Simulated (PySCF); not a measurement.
# One shape, several levels: C2H8BPSi (SMILES C=CBP[SiH3])

Aim: a comparison of 4 runs (HF/3-21G, HF/def2-SVP, B3LYP/6-31G*) of C2H8BPSi. The job is set up through a Python script.

The results are computed with PySCF 2.14.0.

### 1 The structure to begin with

C2H8BPSi: 13 atoms, total charge 0, spin state singlet. SMILES: `C=CBP[SiH3]`. The shape is that of a GFN2-xTB optimisation. This is one conformer, not always the lowest.

Bond lengths: C1–C2 1.333 Å, C2–B3 1.545 Å, B3–P4 1.848 Å, P4–Si5 2.224 Å, C1–H6 1.080 Å, C1–H7 1.078 Å, C2–H8 1.088 Å, B3–H9 1.174 Å, P4–H10 1.382 Å, Si5–H11 1.462 Å, Si5–H12 1.462 Å, Si5–H13 1.468 Å. Some angles: C1–C2–B3 124.0°, C2–B3–P4 121.3°, B3–P4–Si5 104.6°, C1–C2–H8 117.0°, B3–C2–H8 118.9°, C2–C1–H6 122.9°, C2–C1–H7 121.2°, C2–B3–H9 121.0°, P4–B3–H9 117.6°, B3–P4–H10 102.0°.

### 2 Energy and forces at HF/3-21G (run 1)

Contents of run.py:

```python
from pyscf import gto

mol = gto.M(
    atom=[
    ('C', (-0.957310, 2.431390, 1.036720)),
    ('C', (-1.181220, 1.186050, 0.618050)),
    ('B', (-0.408060, 0.511670, -0.536970)),
    ('P', (-0.543960, -1.304480, -0.851080)),
    ('Si', (1.547230, -2.052170, -0.734720)),
    ('H', (-1.474830, 2.869720, 1.877530)),
    ('H', (-0.228160, 3.060860, 0.552050)),
    ('H', (-1.923140, 0.607170, 1.163150)),
    ('H', (0.236420, 1.146280, -1.284650)),
    ('H', (-1.032520, -1.769820, 0.355580)),
    ('H', (1.459820, -3.505280, -0.873580)),
    ('H', (2.281340, -1.454370, -1.848270)),
    ('H', (2.224390, -1.727010, 0.526180)),
],
    spin=0,
    verbose=4,
    basis='3-21g',
    max_memory=1860,
)

myscf = mol.RHF()
myscf.conv_tol = 1e-10
myscf.kernel()
if not myscf.converged:
    myscf = myscf.newton().run(myscf.mo_coeff, myscf.mo_occ)

energy = myscf.e_tot
print('Final energy', energy)
grad = myscf.nuc_grad_method().kernel()
dip = myscf.dip_moment()
pop, q = myscf.mulliken_pop()
```

Started as:

```
OMP_NUM_THREADS=1 python run.py
```

Log:

```text
PySCF version 2.14.0

[... 69 lines left out ...]
converged SCF energy = -730.854076994647
Final energy -730.8540769946471
[... 11 lines left out ...]
Dipole moment(X, Y, Z, Debye):  0.76791,  1.09498,  1.70937
[... 83 lines left out ...]
charge of   12H =     -0.17200
```

It took 4.2 s on 1 thread of Intel Xeon at 2.70GHz, shared host; peak memory 0.14 GiB.

### 3 Energy and gradient at HF/def2-SVP (run 2)

Contents of input.py:

```python
# C=CBP[SiH3]
from pyscf import gto

mol = gto.M(
    atom='''
C     -1.809054     4.594661     1.959117
C     -2.232182     2.241310     1.167945
B     -0.771122     0.966916    -1.014726
P     -1.027935    -2.465110    -1.608308
Si     2.923841    -3.878039    -1.388420
H     -2.787025     5.422985     3.548017
H     -0.431160     5.784187     1.043223
H     -3.634208     1.147385     2.198035
H      0.446769     2.166155    -2.427637
H     -1.951180    -3.344475     0.671949
H      2.758660    -6.624019    -1.650827
H      4.311108    -2.748361    -3.492724
H      4.203488    -3.263576     0.994336
''',
    verbose=4,
    unit='bohr',
    max_memory=1860,
    basis='def2-svp',
)

myscf = mol.RHF()
myscf.conv_tol = 1e-10
myscf.kernel()
if not myscf.converged:
    myscf = myscf.newton().run(myscf.mo_coeff, myscf.mo_occ)

e_final = myscf.e_tot
print('E = %.10f Eh' % e_final)
grad = myscf.nuc_grad_method().kernel()
myscf.analyze()
```

Started as:

```
OMP_NUM_THREADS=1 python input.py
```

Log:

```text
PySCF version 2.14.0

[... 88 lines left out ...]
Two-electron Energy =                  514.624726341657151
[... 16 lines left out ...]
MO #13  energy= -4.24380049628884  occ= 2
[... 14 lines left out ...]
MO #28  energy= 0.061344983587297  occ= 0
[... 14 lines left out ...]
MO #43  energy= 0.404385334630699  occ= 0
[... 14 lines left out ...]
MO #58  energy= 0.756711317300341  occ= 0
[... 14 lines left out ...]
MO #73  energy= 1.08358723532958   occ= 0
[... 14 lines left out ...]
MO #88  energy= 1.79283139008398   occ= 0
[... 14 lines left out ...]
MO #103 energy= 2.2926911010723    occ= 0
[... 14 lines left out ...]
MO #118 energy= 3.63308391396885   occ= 0
[... 134 lines left out ...]
Dipole moment(X, Y, Z, Debye):  0.31362,  0.89491,  1.27743
```

It took 20 s on 1 thread of Intel Xeon at 2.70GHz, shared host; peak memory 0.3 GiB.

Run 3 isn't shown in full; the table further down has it.

### 4 Energy and gradient at B3LYP/6-31G(d) (Cartesian functions) (run 4)

Contents of calc.py:

```python
import pyscf.grad
from pyscf import gto, dft

mol = gto.Mole()
mol.atom = [
    ('C', (-0.957310, 2.431390, 1.036720)),
    ('C', (-1.181220, 1.186050, 0.618050)),
    ('B', (-0.408060, 0.511670, -0.536970)),
    ('P', (-0.543960, -1.304480, -0.851080)),
    ('Si', (1.547230, -2.052170, -0.734720)),
    ('H', (-1.474830, 2.869720, 1.877530)),
    ('H', (-0.228160, 3.060860, 0.552050)),
    ('H', (-1.923140, 0.607170, 1.163150)),
    ('H', (0.236420, 1.146280, -1.284650)),
    ('H', (-1.032520, -1.769820, 0.355580)),
    ('H', (1.459820, -3.505280, -0.873580)),
    ('H', (2.281340, -1.454370, -1.848270)),
    ('H', (2.224390, -1.727010, 0.526180)),
]
mol.charge = 0
mol.max_memory = 1860
mol.basis = '6-31g*'
mol.cart = True
mol.verbose = 4
mol.build()

mf = dft.RKS(mol)
mf.xc = 'b3lyp'
mf.grids.level = 5
mf.conv_tol = 1e-10
mf.kernel()
if not mf.converged:
    mf = mf.newton().run(mf.mo_coeff, mf.mo_occ)

etot = mf.e_tot
print(f'total energy: {etot:.8f} hartree')
grad = mf.Gradients().kernel()
mf.analyze()
```

Started as:

```
OMP_NUM_THREADS=1 python calc.py
```

Log:

```text
PySCF version 2.14.0

[... 99 lines left out ...]
Total Energy =                        -736.698628370720371
[... 14 lines left out ...]
MO #8   energy= -4.69474999971407  occ= 2
[... 12 lines left out ...]
MO #21  energy= -0.370751908433053 occ= 2
[... 12 lines left out ...]
MO #34  energy= 0.103325019605475  occ= 0
[... 12 lines left out ...]
MO #47  energy= 0.357480410676849  occ= 0
[... 12 lines left out ...]
MO #60  energy= 0.677858039433533  occ= 0
[... 12 lines left out ...]
MO #73  energy= 1.01426268463576   occ= 0
[... 12 lines left out ...]
MO #86  energy= 1.83078315306492   occ= 0
[... 12 lines left out ...]
MO #99  energy= 4.34526891516299   occ= 0
[... 115 lines left out ...]
Dipole moment(X, Y, Z, Debye):  0.27986,  0.56438,  1.30183
```

Run time: 67 s. Hardware: 1 thread of Intel Xeon at 2.70GHz, shared host; peak memory 1 GiB.

### 5 The series

| run | level | integration grid | Cartesian functions | energy (Eh) | dipole moment (D) | HOMO energy (eV) | LUMO energy (eV) | wall time |
| --- | --- | --- | --- | --- | --- | --- | --- | --- |
| 1 | HF/3-21G | – | no | -730.854077 | 2.17 | -9.25 | 1.76 | 4.2 s |
| 2 | HF/def2-SVP | – | no | -734.451617 | 1.59 | -9.30 | 1.67 | 20 s |
| 3 | B3LYP/6-31G* (spherical functions) | 5 | no | -736.692395 | 1.45 | -6.66 | -1.82 | 54 s |
| 4 | B3LYP/6-31G* (Cartesian functions) | 5 | yes | -736.698628 | 1.45 | -6.66 | -1.82 | 67 s |

### 6 What came out

| quantity | value |
| --- | --- |
| run 4: total energy | -736.69863 Eh |
| run 4: dipole moment | 1.45 D |
| run 4: HOMO energy | -6.66 eV |
| run 4: LUMO energy | -1.82 eV |
| run 4: HOMO–LUMO gap | 4.84 eV |
| run 4: largest force on an atom | 0.953 eV/Å |

What this shows: The dipole moment (its size) runs from 1.45 D (B3LYP/6-31G*) to 2.17 D (HF/3-21G). The two ends differ in method and basis. The HOMO–LUMO gap runs from 4.84 eV (B3LYP/6-31G*) to 11.00 eV (HF/3-21G). All runs together took 2.4 min, the longest 67 s.
